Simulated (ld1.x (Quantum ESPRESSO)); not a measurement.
# Strontium: generating and testing a TM potential

Task: generate the file, and judge it by its errors in other configurations, its logarithmic derivatives, its ghosts and its cutoff.

The numbers are computed with ld1.x (Quantum ESPRESSO) 7.5 (PBEsol, scalar-relativistic, spin-unpolarised reference atom).

## Step 1: Starting point

The settings as typed:

| Property | Result |
| --- | --- |
| element | strontium (Sr, Z = 38) |
| type | norm-conserving Troullier–Martins (Kleinman–Bylander form) |
| frozen core | [Ar] 3d10 |
| valence charge | 10 |
| reference configuration | 4s2 4p6 4d0 5s2 5p0 |
| partial waves | 4p (bound): rc 2.60 bohr; 4d (bound, empty): rc 2.00 bohr; 4s (bound): rc 1.55 bohr |
| occupied shells without a wave | 5s |
| local potential | the s channel |
| core correction | not asked for |

The outer shells as boxes (Hund's rule for the drawing; the calculation is spin-unpolarised):

```
[Ar] core
3d [↑↓][↑↓][↑↓][↑↓][↑↓]
4s [↑↓]
4p [↑↓][↑↓][↑↓]
4d [  ][  ][  ][  ][  ]
5s [↑↓]
5p [  ][  ][  ]
```

An earlier all-electron run gives the scale for the radii.

All-electron outer shells of the reference configuration (PBEsol, scalar-relativistic, ld1.x):

```
shell  level (eV)  outermost node (bohr)  outermost maximum (bohr)
   3p     -255.90                   0.19                      0.43
   3d     -128.02                      –                      0.38
   4s      -40.87                   0.59                      1.19
   4p      -22.81                   0.61                      1.33
   5s       -3.54                   1.65                      3.67
   4d       -1.29                   0.65                      2.12
   5p       -1.27                   1.96                      4.83
```

## Step 2: Generating the potential

Contents of Sr.in:

```
 &input
   title='Sr', zed=38., rel=1, dft='PBESOL', iswitch=3,
   config='[Kr] 4d0 5s2 5p0',
   nld=3, rlderiv=2.85, eminld=-5.0, emaxld=5.0, deld=0.02
 /
 &inputp
   pseudotype=2, tm=.true., lloc=0,
   nlcc=.false.,
   file_pseudopw='Sr.UPF', file_wfcaegen='ae.wfc', file_wfcncgen='nc.wfc', file_beta='beta', file_chi='chi'
 /
3
4P  2  1   6.00   0.00  2.60  2.60  0.0
4D  3  2   0.00   0.00  2.00  2.00  0.0
4S  1  0   2.00   0.00  1.55  1.55  0.0
 &test
   configts(1)='4s2 4p6 4d0 5s2 5p0'
 /
```

Started as:

```
$ ld1.x < Sr.in > Sr.out
```

Output in Sr.out (without the banner and most projector matrices):

```text
     Program LD1 v.7.5
     --------------------------- All-electron run ----------------------------

     Sr
     scalar relativistic calculation

     atomic number is 38.00
     dft =PBESOL   lsd =0 sic =0 latt =0  beta=0.20 tr2=1.0E-14
     Exchange-correlation= PBESOL
                           (   1   4  10   8   0   0   0)
     mesh =1221 r(mesh) = 100.72700 a.u. xmin = -7.00 dx = 0.01250
     1 Ry =  13.60569312 eV, c = 137.03599908

     n l     nl                  e(Ry)          e(Ha)          e(eV)
     1 0     1S 1( 2.00)     -1170.5637      -585.2818    -15926.3302
     2 0     2S 1( 2.00)      -158.5098       -79.2549     -2156.6360
     2 1     2P 1( 6.00)      -140.8774       -70.4387     -1916.7345
     3 0     3S 1( 2.00)       -24.4965       -12.2482      -333.2913
     3 1     3P 1( 6.00)       -18.8081        -9.4041      -255.8975
     4 0     4S 1( 2.00)        -3.0042        -1.5021       -40.8743
     4 1     4P 1( 6.00)        -1.6763        -0.8381       -22.8068
     3 2     3D 1(10.00)        -9.4090        -4.7045      -128.0156
     4 2     4D 1( 0.00)        -0.0946        -0.0473        -1.2873
     5 0     5S 1( 2.00)        -0.2599        -0.1299        -3.5360
     5 1     5P 1( 0.00)        -0.0932        -0.0466        -1.2683

     final scf error:  1.2E-15 reached in  28 iterations

     Etot =   -6355.151999 Ry,   -3177.575999 Ha,  -86466.247847 eV

     Ekin =    6516.559760 Ry,    3258.279880 Ha,   88662.312306 eV
     Encl =  -15309.427259 Ry,   -7654.713629 Ha, -208295.369173 eV
     Eh   =    2643.667896 Ry,    1321.833948 Ha,   35968.934117 eV
     Exc  =    -205.952396 Ry,    -102.976198 Ha,   -2802.125097 eV

     normalization and overlap integrals

     s(1S/1S) =  1.000000  <r> =   0.0392  <r2> =    0.0021  r(max) =   0.0257
     s(2S/2S) =  1.000000  <r> =   0.1726  <r2> =    0.0351  r(max) =   0.1459
     s(2P/2P) =  1.000000  <r> =   0.1504  <r2> =    0.0277  r(max) =   0.1165
     s(3S/3S) =  1.000000  <r> =   0.4925  <r2> =    0.2784  r(max) =   0.4382
     s(3P/3P) =  1.000000  <r> =   0.4988  <r2> =    0.2905  r(max) =   0.4328
     s(4S/4S) =  1.000000  <r> =   1.3568  <r2> =    2.0936  r(max) =   1.1911
     s(4P/4P) =  1.000000  <r> =   1.5677  <r2> =    2.8362  r(max) =   1.3330
     s(3D/3D) =  1.000000  <r> =   0.4984  <r2> =    0.3030  r(max) =   0.3772
     s(4D/4D) =  1.000000  <r> =   3.5091  <r2> =   15.9991  r(max) =   2.1168
     s(5S/5S) =  1.000000  <r> =   4.3154  <r2> =   21.2091  r(max) =   3.6690
     s(5P/5P) =  1.000000  <r> =   5.8619  <r2> =   39.6370  r(max) =   4.8303

     ------------------------ End of All-electron run ------------------------

     --------------------- Generating NC pseudopotential ---------------------

      Generating local pot.: lloc=0, matching radius rcloc =   1.5500

      Wfc   4P  rcut= 2.618  Using Troullier-Martins method

      Wfc   4D  rcut= 1.989  Using Troullier-Martins method

     ------------------- End of pseudopotential generation -------------------

     [... the all-electron block is printed once more ...]


     Computing logarithmic derivative in   2.83966
     Message from routine run_pseudo:
     Warning: convergence not achieved
     Computing logarithmic derivative in   2.83966
     Computing the partial wave expansion
       no projector for channel:   0
     R is outside the sphere for l=    1 j= 0.00
     R is outside the sphere for l=    2 j= 0.00

     ---------------------- Testing the pseudopotential ----------------------

     Sr
     scalar relativistic calculation

     atomic number is 38.00   valence charge is 10.00
     dft =PBESOL   lsd =0 sic =0 latt =0  beta=0.20 tr2=1.0E-14
     mesh =1221 r(mesh) = 100.72700 xmin = -7.00 dx = 0.01250

     n l     nl             e AE (Ry)        e PS (Ry)    De AE-PS (Ry)
     1 0     4S   1( 2.00)       -3.00421       -3.00422        0.00002
     2 1     4P   1( 6.00)       -1.67627       -1.67627        0.00000
     3 2     4D   1( 0.00)       -0.09461       -0.09461       -0.00000
     2 0     5S   1( 2.00)       -0.25989       -0.26456        0.00467
     3 1     5P   1( 0.00)       -0.09321       -0.09889        0.00568  !

     eps = 2.4E-12  iter =201

     Etot =   -6355.151999 Ry,   -3177.575999 Ha,  -86466.247847 eV
     Etotps =   -61.769086 Ry,     -30.884543 Ha,    -840.411227 eV

     Ekin =      17.583482 Ry,       8.791741 Ha,     239.235455 eV
     Encl =    -117.746344 Ry,     -58.873172 Ha,   -1602.020624 eV
     Ehrt =      47.677607 Ry,      23.838804 Ha,     648.686893 eV
     Ecxc =      -8.232733 Ry,      -4.116367 Ha,    -112.012042 eV
     Epseu=      -1.051098 Ry,      -0.525549 Ha,     -14.300910 eV

     ---------------------- End of pseudopotential test ----------------------
```

It took 3 s on 1 thread of Neoverse-V2, shared host. This counts the later configuration tests of the new file too.

Partial waves on a coarse radial grid (AE all-electron, PS pseudo):

```csv
r (bohr),4s AE,4s PS,4d AE,4d PS
0.130,0.3114,0.0718,-0.0889,0.0013
0.260,-0.2851,0.1505,-0.1936,0.0098
0.390,-0.5052,0.2431,-0.1868,0.0311
0.520,-0.2352,0.3561,-0.1077,0.0678
0.650,0.1820,0.4926,-0.0020,0.1188
0.780,0.5486,0.6466,0.1052,0.1800
0.910,0.8007,0.7979,0.2023,0.2455
1.040,0.9389,0.9157,0.2854,0.3089
1.170,0.9854,0.9729,0.3533,0.3656
1.300,0.9670,0.9644,0.4070,0.4131
1.430,0.9072,0.9071,0.4478,0.4505
1.560,0.8245,0.8245,0.4777,0.4787
1.690,0.7320,0.7320,0.4986,0.4989
1.820,0.6385,0.6385,0.5121,0.5122
1.950,0.5492,0.5492,0.5197,0.5197
2.080,0.4673,0.4673,0.5227,0.5227
2.210,0.3941,0.3941,0.5220,0.5220
2.340,0.3300,0.3300,0.5187,0.5187
2.470,0.2749,0.2749,0.5134,0.5134
2.600,0.2278,0.2278,0.5066,0.5066
2.730,0.1881,0.1881,0.4989,0.4989
2.860,0.1548,0.1548,0.4906,0.4906
2.990,0.1271,0.1271,0.4818,0.4818
3.120,0.1041,0.1041,0.4727,0.4727
3.250,0.0852,0.0852,0.4635,0.4635
3.380,0.0696,0.0696,0.4540,0.4540
```

(Part 1 of 2 ends here.)
